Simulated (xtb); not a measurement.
# GaSiH7O (SMILES [SiH3][OH+][GaH3-]): GFN1-xTB

What is the energy change on altering one bond length of GaSiH7O at GFN1-xTB? 

Program for the calculation: xtb 6.7.1.

6 further runs of the same task are left out: 6 set aside as unsound or not needed.

## Step 1: Starting point

GaSiH7O has 10 atoms, charge 0, and is taken as a singlet. As SMILES, `[SiH3][OH+][GaH3-]`. The shape is that of a PBE0-D4/def2-TZVP optimisation.

Bond lengths: Si1–O2 1.685 Å, O2–Ga3 2.176 Å, Si1–H4 1.485 Å, Si1–H5 1.480 Å, Si1–H6 1.475 Å, O2–H7 0.960 Å, Ga3–H8 1.571 Å, Ga3–H9 1.583 Å, Ga3–H10 1.578 Å. Some angles: Si1–O2–Ga3 118.1°, Si1–O2–H7 117.7°, Ga3–O2–H7 112.1°, O2–Si1–H4 106.7°, O2–Si1–H5 110.5°, O2–Si1–H6 105.9°, O2–Ga3–H8 100.1°, O2–Ga3–H9 92.2°, O2–Ga3–H10 95.6°, H4–Si1–H5 110.0°.

## Step 2: Energy and gradient at GFN1-xTB

geom.xyz

```xyz
10
start
Si    -0.48470     0.68010    -1.28930
O     -0.77220    -0.23370     0.09750
Ga     0.88210    -0.55100     1.47520
H     -1.76710     0.74000    -2.03500
H      0.55600     0.04070    -2.12490
H     -0.06960     2.01320    -0.81450
H     -1.32390    -1.01480     0.01010
H      0.30660     0.14660     2.76030
H      1.88560     0.25350     0.55260
H      0.87030    -2.12560     1.37090
```

Run with:

```
$ xtb geom.xyz --gfn 1 --grad -P 1 | tee xtb.out
```

Log:

```text
* xtb version 6.7.1
[...]
          :  # basis functions                  38          :
[...]
          :  # electrons                        20          :
[...]
          :  Hamiltonian                  GFN1-xTB          :
[...]
          :  net charge                          0          :
          :  unpaired electrons                  0          :
[...]
   *** convergence criteria satisfied after 10 iterations ***
[...]
         ::                     SUMMARY                     ::
         :::::::::::::::::::::::::::::::::::::::::::::::::::::
         :: total energy             -11.744731801595 Eh    ::
         :: gradient norm              0.034791858367 Eh/a0 ::
         :: HOMO-LUMO gap              5.501763660327 eV    ::
         ::.................................................::
         :: SCC energy               -11.809726114794 Eh    ::
         :: -> electrostatic           0.037755666171 Eh    ::
         :: repulsion energy           0.067724865573 Eh    ::
         :: dispersion energy         -0.002730552373 Eh    ::
         :: halogen bond corr.         0.000000000000 Eh    ::
         :: add. restraining           0.000000000000 Eh    ::
         :: total charge              -0.000000000000 e     ::
         :::::::::::::::::::::::::::::::::::::::::::::::::::::
[...]
        10        2.0000           -0.4234426             -11.5225 (HOMO)
        11                         -0.2212565              -6.0207 (LUMO)
[...]
     #   Z sym  total        # sym  WBO       # sym  WBO       # sym  WBO
 ---------------------------------------------------------------------------
     1  14 Si   4.153 --     2 O    1.217     4 H    0.932     6 H    0.930
                             5 H    0.930
     2   8 O    2.356 --     1 Si   1.217     7 H    0.817     3 Ga   0.283
     3  31 Ga   3.032 --     8 H    0.898    10 H    0.890     9 H    0.862
                             2 O    0.283
     4   1 H    0.992 --     1 Si   0.932
     5   1 H    0.992 --     1 Si   0.930
     6   1 H    0.993 --     1 Si   0.930
     7   1 H    0.863 --     2 O    0.817
     8   1 H    0.984 --     3 Ga   0.898
     9   1 H    0.979 --     3 Ga   0.862
    10   1 H    0.979 --     3 Ga   0.890
 ---------------------------------------------------------------------------
[...]
          | TOTAL ENERGY              -11.744731801595 Eh   |
          | GRADIENT NORM               0.034791858367 Eh/α |
          | HOMO-LUMO GAP               5.501763660327 eV   |
           -------------------------------------------------
[...]
```

Standard error:

```text
normal termination of xtb
```

Wall time 0.11 s (1 thread of AMD EPYC, shared host).

## Step 3: The distorted shape at the same level

mol.coord

```
$coord
     -1.543513180785     -0.730226079352     -3.154243919824  si
     -2.086809441615     -2.457057812035     -0.533571730193  o
      1.039364486353     -3.056667911379      2.069903951704  ga
     -3.966897963005     -0.617031484487     -4.563412690957  h
      0.423124797113     -1.938516963437     -4.733299069561  h
     -0.131524938274      3.804396634097     -1.539181928508  h
     -3.129371344571     -3.933122887980     -0.698733793485  h
     -0.048172898369     -1.738394966840      4.498390994461  h
      2.935704652415     -1.536383244117      0.326442629125  h
      1.017065718083     -6.032230667214      1.872805516906  h
$end
```

Run with:

```
$ xtb mol.coord --grad --gfn1 | tee xtb.out
```

Log, shortened:

```text
* xtb version 6.7.1
[...]
[WARNING] Please study the warnings concerning your input carefully
-1- prog_main_parseArguments: The use of '--gfn1' is discouraged, please use '--gfn 1' next time
########################################################################
[...]
          :  # basis functions                  38          :
[...]
          :  # electrons                        20          :
[...]
          :  Hamiltonian                  GFN1-xTB          :
[...]
          :  net charge                          0          :
          :  unpaired electrons                  0          :
[...]
   *** convergence criteria satisfied after 11 iterations ***
[...]
         ::                     SUMMARY                     ::
         :::::::::::::::::::::::::::::::::::::::::::::::::::::
         :: total energy             -11.628495851876 Eh    ::
         :: gradient norm              0.072155190381 Eh/a0 ::
         :: HOMO-LUMO gap              3.062084113614 eV    ::
         ::.................................................::
         :: SCC energy               -11.685140044154 Eh    ::
         :: -> electrostatic           0.041077360575 Eh    ::
         :: repulsion energy           0.059674035117 Eh    ::
         :: dispersion energy         -0.003029842840 Eh    ::
         :: halogen bond corr.         0.000000000000 Eh    ::
         :: add. restraining           0.000000000000 Eh    ::
         :: total charge              -0.000000000000 e     ::
         :::::::::::::::::::::::::::::::::::::::::::::::::::::
[...]
        10        2.0000           -0.4062601             -11.0549 (HOMO)
        11                         -0.2937305              -7.9928 (LUMO)
[...]
          | TOTAL ENERGY              -11.628495851876 Eh   |
          | GRADIENT NORM               0.072155190381 Eh/α |
          | HOMO-LUMO GAP               3.062084113614 eV   |
           -------------------------------------------------
[...]
```

Standard error:

```text
normal termination of xtb
```

Run time: 0.083 s. Hardware: 1 thread of AMD EPYC, shared host.

## Step 4: Summary of results

Level: GFN1-xTB.

| quantity | value |
| --- | --- |
| first shape: total energy | -11.74473 Eh |
| first shape: dipole moment | 4.21 D |
| first shape: HOMO energy | -11.52 eV |
| first shape: LUMO energy | -6.02 eV |
| first shape: HOMO–LUMO gap | 5.50 eV |
| first shape: dispersion energy | -7.17 kJ/mol |
| first shape: largest force on an atom | 1.277 eV/Å |
| distorted shape: total energy | -11.62850 Eh |
| distorted shape: dipole moment | 6.13 D |
| distorted shape: HOMO energy | -11.05 eV |
| distorted shape: LUMO energy | -7.99 eV |
| distorted shape: HOMO–LUMO gap | 3.06 eV |
| distorted shape: dispersion energy | -7.95 kJ/mol |
| distorted shape: largest force on an atom | 2.652 eV/Å |
| energy change with the Si1–H6 bond stretched from 1.475 to 2.655 Å | 3.163 eV |

With the Si1–H6 bond stretched from 1.475 to 2.655 Å the energy rises by 3.16 eV (305 kJ/mol). The first shape isn't relaxed at this level, so the change isn't measured from a minimum. The largest force (first shape) is 1.28 eV/Å: the shape isn't a stationary point for this species at this level. Mulliken charges (first shape) run from -0.46 on O2 to +0.40 on Si1.
